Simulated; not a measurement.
# InH₂+ (singlet): wave-function methods side by side at distance In1–H2 = 2.269 Å, def2-TZVPP

The task here is to estimate one member of a computed series from the others.

Program: an electronic-structure code, Gaussian basis. Level of theory: def2-TZVPP, core rule «outside noble gas», up to 9 orbitals frozen. These are calculated values, not measurements.

The runs, in order: UHF; CCSD(T) on RHF; CCSD(T) on UHF; BCCD(T) on RHF; CCSDT(Q) on RHF; CCSDT(Q) on UHF; CASSCF and NEVPT2, 2 electrons in 2 orbitals; Full CI.

31 further runs of the same task are left out: 12 for a known fault of the program, 1 for a mislabelled method, 14 that didn't finish, 4 set aside as unsound or not needed.

**What is computed**

The geometry derives from a PBE0/def2-TZVP stationary point (not a proven minimum). One bond is set to the value named and the two fragments are kept rigid. No spin-orbit coupling is included. Elements past krypton take def2 core potentials.

3 atoms, charge 1, spin multiplicity 1.

Atoms are counted from 1 here; the program's logs count them from 0.

Bond lengths: In1–H3 1.665 Å.

The first run:

in.yaml

```yaml
crystal:
  periodic: [false, false, false]
  atoms:
    - {symbol: In, position_ang: [0.000000, 0.000000, 0.201200]}
    - {symbol: H, position_ang: [0.000000, 0.000000, -2.067800]}
    - {symbol: H, position_ang: [0.000000, 0.000000, 1.866600]}
basis:
  gaussian: {orbitals: def2-TZVPP}
total_charge: 1
magnetization: {spin_polarized: true, initial_magnetization: 0}
hamiltonian: {xc: hf}
output: {orbitals: {seedname: orbitals}}
```

The run is started by

```sh
dft run in.yaml --threads 1 --pin off --events-out ev --progress --plain --max-ram 2393MiB
```

Steps of the session up to this table: UHF; CCSD(T) on RHF; CCSD(T) on UHF; BCCD(T) on RHF; CCSDT(Q) on RHF; CCSDT(Q) on UHF; CASSCF and NEVPT2, 2 electrons in 2 orbitals; Full CI.

One of the session's tables, all rows but one given; the rest of the session is left out.

| method | from FCI (meV) |
| --- | --- |
| RHF | +2260.4 |
| UHF | +2166.2 |
| RMP2 | +637.9 |
| UMP2 | +879.9 |
| RCCSD | +51.4 |
| UCCSD | +77.4 |
| RCCSD(T) | ? |
| UCCSD(T) | +30.3 |
| BCCD(T) | +12.6 |
| RCCSDT | +1.3 |
| UCCSDT | +12.1 |
| RCCSDT(Q) | +0.3 |
| UCCSDT(Q) | +10.6 |
| CASSCF pair | +1406.8 |
| NEVPT2 pair | +383.9 |
| FCI | 0 |

Q: Estimate the row for RCCSD(T) from the others.

The run gave: from FCI (meV): +13.7. In the column «from FCI (meV)» it lies between BCCD(T) (+12.6) and UCCSD(T) (+30.3).

Cost: 8 timed runs behind this (inputs of 3 atoms) needed 1.1 to 40 s of wall time each (median 2.4 s), on one thread of Arm Neoverse V2. Of these: BCCD(T)/def2-TZVPP, 1.5 s; CCSD(T)/def2-TZVPP (2 runs), 1.2 to 3.1 s each; CCSDT(Q)/def2-TZVPP (2 runs), 7 to 40 s each. Each time covers all that its run computed. The hosts were shared, and the program was a development build.
